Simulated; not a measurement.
**Monolayer WSeS (1T type, a generated structure): simulated STM**

The task: relax monolayer WSeS (1T type, a generated structure) and compute the vacuum tail of its states by energy, as an STM tip samples it.

Computed with an electronic-structure code (DFT PBE+D3(BJ), scalar-relativistic, plane waves, PAW, unless a step's input says otherwise).

## 1. Starting point

The structure is trigonal, space group P3m1 (No. 156). Conventional cell: a = 3.720 Å, b = 3.720 Å, c = 23.155 Å, α = 90.00°, β = 90.00°, γ = 120.00°. W (site symmetry 3m) is surrounded by 3 Se at 2.66 Å and 3 S at 2.66 Å. S (site symmetry 3m) has 3 W at 2.66 Å as nearest neighbours. Se (site symmetry 3m) has 3 W at 2.66 Å as nearest neighbours.

Structure file:

```
CELL_PARAMETERS angstrom
3.71992 0.00000 0.00000
-1.85996 3.22154 0.00000
0.00000 0.00000 23.15509
ATOMIC_POSITIONS crystal
W 0.00000 0.00000 0.50000
S 0.33333 0.66667 0.56813
Se 0.66667 0.33333 0.43187
```

Free-standing sheet.

## 2. Relaxing the sheet and its cell in the plane

input.yaml reads:

```yaml
crystal:
  lattice:
    - [3.71991552, 0.0, 0.0]
    - [-1.85995776, 3.22154134, 0.0]
    - [0.0, 0.0, 23.1550875185]
  atoms:
    - { symbol: W, position: [0.0, 0.0, 0.5] }
    - { symbol: S, position: [0.33333333, 0.66666667, 0.5681294665] }
    - { symbol: Se, position: [0.66666667, 0.33333333, 0.4318705335] }
basis:
  ecutwfc: 420.0
  fft_grid_basis: typed
kpoints:
  mp_grid: { grid: [12, 12, 1] }
hamiltonian:
  xc: pbe
  dispersion: d3bj
  pseudopotentials: { kind: paw }
scf:
  occupations: { method: gaussian, width: 0.05 }
output:
  forces: true
  eigenvalues: true
  stress: true
efield:
  axis: 3
  dipole_correction: true
  ramp_width: 0.04
relax:
  adjacent_minimum: "off"
  f_tol: 0.02
  max_steps: 60
  cell: { fix: [c, alpha, beta], stress_tol: 0.05 }
```

On the command line:

```console
dft run input.yaml --threads 1 --pin off --max-ram 2211MiB --backend cpu --events-out ev --progress --plain --runs-dir out
```

The log of the run, cut to the lines that bear on the results:

```text
Warning: RAYON_NUM_THREADS=1 ignored (pool sized by the plan → 1); use --threads N
[...]
Pseudopotentials: kind: paw
Pseudopotential: W, paw, valence charge 14, recommended cutoff 420 eV (normal), W.paw
Pseudopotential: S, paw, valence charge 6, recommended cutoff 420 eV (normal), S.paw
Pseudopotential: Se, paw, valence charge 16, recommended cutoff 420 eV (normal), Se.paw
Functional definition: PBE
[...]
Crystal: 3 atoms, lattice volume = 277.487 Å³
Basis set: ecut = 420 eV, 5453 PW (Γ), exchange–correlation on 50×50×320 points (8 copies of the dense FFT grid, shifted against one another)
Bands: 22, of which v1, the nominal top of the filled ones, is band 18 counted from 1 (17 counted from 0)
Symmetry: 6 space group operations
Space group: P3m1 (ITA 156), of the structure as read, at distance tolerance 6.5e-5 Å
k-points: 19 of 144 (time reversal used)
[...]
SCF iter   1: F=—  HF=-16756.801809 eV  |F-HF|=—  |Δ(HF+E_count)|=         —  Δρ=3.04e-3  dr2=3.54e-2  ethr=1.77e-3  p=-0.059 e·Å  D=-3.84e-2 V/Å  ΔV_dip=0.89 eV  dr2_dipole=4.71e-3  V_vac-E_F(+/−)=5.78/4.89 eV  ⟨swp⟩=7.6  Hψ=2113  notcnv=0
[...]
WARN: dispersion: an atom stands within reach of a switch of its C6 between two reference coordination numbers of its element: through that C6 alone, e_disp changes by 0.025 eV or more while the distances to its neighbours run over a stretch of 0.05 Å that contains this geometry (sites [...]
SCF converged after 6 iterations
Free energy (F): -16758.179713 eV
[...]
E sigma→0 (E₀):  -16758.179147 eV
Entropy (-TS):   -0.001130 eV (-0.377 meV/atom)
Fermi energy:    0.316052 eV
Dipole field:    D = -0.027182 V/Å  (p = -0.030610 e·Å, saw-weighted, corrected)
Work function:   Φ+ = 4.8511 eV   Φ− = 4.2217 eV
Levels:          The Fermi level and band energies are counted from a zero that moves with the ramp; work functions are not
[...]
--- Forces (eV/Å), atoms counted from 1 ---
  atom   1  W      0.00000000    -0.00000000    -0.00126008
  atom   2  S      0.00000000     0.00000000    -0.01332243
  atom   3  Se     0.00000000     0.00000000     0.01458155
[...]
--- Stress (GPa, compression-positive) ---
       -0.015665      -0.000000       0.000000
        0.000000      -0.015665      -0.000000
        0.000000      -0.000000      -0.039958
  P = ⅓ Tr σ = -0.0238 GPa (-0.238 kbar)
--- Band table (eV; the first three rows and the last of 19) ---
[... band rows left out ...]
[...]
--- Relaxed structure (7 steps of the walk, 7 accepted, 1 SCFs on fresh bases) ---
  F+E_penalty+E_count = -16758.17971250 eV   max|allowed force component| = 1.458e-2 eV/Å   (the final SCF, on the basis selected at the relaxed cell)
  cell:  # Å, volume = 203.7718 Å³
    - [3.1877443927097624, -1.9694287946560567e-17, -2.4138610039919716e-79]
    - [-1.5938721963548812, 2.760667624858052, -2.5285383102702152e-79]
    - [-1.5025384986999506e-78, -2.6848982564125085e-78, 23.1550875185]
  atoms:
    - { symbol: W, position: [2.2946095744040456e-18, 2.085550408554778e-33, 0.5033203603706894] }
    - { symbol: S, position: [0.33333333333333326, 0.6666666666666665, 0.5708944010515806] }
    - { symbol: Se, position: [0.6666666666666665, 0.33333333333333326, 0.42578523857772976] }
```

It took 2.8 min on 1 thread of Arm Neoverse N1, shared host; peak memory 0.48 GiB.

The steps of the relaxation:

```csv
step,E - E(step 1) (eV/cell),largest force component (eV/Å)
1,0.0000,2.4788
2,-0.6427,0.2101
3,-1.0745,0.8633
4,-1.3468,0.1383
5,-1.3729,0.0874
6,-1.3805,0.0408
7,-1.3814,0.0156
8,-1.3798,0.0146
```

Step 1 is the start. Step 8 repeats the geometry before it on a plane-wave basis chosen anew for that cell, so its energy need not be comparable with the rows above.


|  | before | after | change |
| --- | --- | --- | --- |
| a (Å) | 3.720 | 3.188 | -14.3 % |
| b (Å) | 3.720 | 3.188 | -14.3 % |
| γ (°) | 120.00 | 120.00 | -0.0 % |
| thickness between outer atoms (Å) | 3.155 | 3.360 | +6.5 % |

The cell repeats along c, and a dipole correction in the vacuum removes the field between the copies.

From the log: work function 4.85 eV (top face), 4.22 eV (bottom face); dipole along +c -0.031 e·Å per cell.

## 3. The cell for the images

Clean surface before relaxation. Its planes from the bottom up:

```csv
plane,atoms per cell,height over the lowest (Å)
1,Se,0.00
2,W,1.80
3,S,3.36
```

## 4. Relaxing the atoms

input.yaml reads:

```yaml
crystal:
  lattice:
    - [3.1877443927, 0.0, 0.0]
    - [-1.5938721964, 2.7606676249, 0.0]
    - [0.0, 0.0, 23.3600153568]
  atoms:
    - { symbol: W, position: [0.0, 0.0, 0.5049368483] }
    - { symbol: S, position: [0.3333333333, 0.6666666667, 0.5719180896] }
    - { symbol: Se, position: [0.6666666667, 0.3333333333, 0.4280819104] }
basis:
  ecutwfc: 420.0
  fft_grid_basis: typed
kpoints:
  mp_grid: { grid: [9, 9, 1] }
hamiltonian:
  xc: pbe
  dispersion: d3bj
  pseudopotentials: { kind: paw }
scf:
  occupations: { method: gaussian, width: 0.05 }
output:
  forces: true
  eigenvalues: true
efield:
  axis: 3
  dipole_correction: true
  ramp_width: 0.04
relax:
  adjacent_minimum: "off"
  f_tol: 0.04
  max_steps: 40
```

On the command line:

```console
dft run input.yaml --threads 1 --pin off --max-ram 2211MiB --backend cpu --events-out ev --progress --plain --runs-dir out
```

The log of the run, cut to the lines that bear on the results:

```text
Warning: RAYON_NUM_THREADS=1 ignored (pool sized by the plan → 1); use --threads N
[...]
[... 5 set-up lines as earlier in the session ...]
[...]
Crystal: 3 atoms, lattice volume = 205.575 Å³
Basis set: ecut = 420 eV, 4051 PW (Γ), exchange–correlation on 48×48×320 points (8 copies of the dense FFT grid, shifted against one another)
Bands: 22, of which v1, the nominal top of the filled ones, is band 18 counted from 1 (17 counted from 0)
[... 1 set-up line as earlier in the session ...]
Space group: P3m1 (ITA 156), of the structure as read, at distance tolerance 5.9e-5 Å
k-points: 12 of 81 (time reversal used)
[...]
E sigma→0 (E₀):  -16758.184740 eV
Entropy (-TS):   -0.001905 eV (-0.635 meV/atom)
Fermi energy:    0.273974 eV
Dipole field:    D = -0.027362 V/Å  (p = -0.031086 e·Å, saw-weighted, corrected)
Work function:   Φ+ = 4.8563 eV   Φ− = 4.2171 eV
Levels:          The Fermi level and band energies are counted from a zero that moves with the ramp; work functions are not
[...]
--- Forces (eV/Å), atoms counted from 1 ---
  atom   1  W      0.00000000     0.00000000    -0.02031280
  atom   2  S      0.00000000    -0.00000000    -0.01912919
  atom   3  Se     0.00000000     0.00000000     0.03944023
[...]
--- Band table (eV; the first three rows and the last of 12) ---
[... band rows left out ...]
[...]
--- Relaxed structure (2 steps of the walk, 2 accepted, 0 SCFs on fresh bases) ---
  F+E_penalty+E_count = -16758.18569197 eV   max|allowed force component| = 3.944e-2 eV/Å
  atoms:
    - { symbol: W, position: [0.0, 0.0, 0.5049368483] }
    - { symbol: S, position: [0.3333333333333333, 0.6666666666666667, 0.5719180896] }
    - { symbol: Se, position: [0.6666666666666666, 0.33333333333333337, 0.4280819104] }
```

It took 18 s on 1 thread of Arm Neoverse N1, shared host; peak memory 0.41 GiB.

The steps of the relaxation:

```
step  E - E(step 1) (eV/cell)  largest force component (eV/Å)
   1                   0.0000                          0.0395
   2                   0.0000                          0.0394
```

Step 1 is the start.

This gives work function 4.86 eV (top face), 4.22 eV (bottom face); dipole along +c -0.031 e·Å per cell.

[end of part 1 of 2]
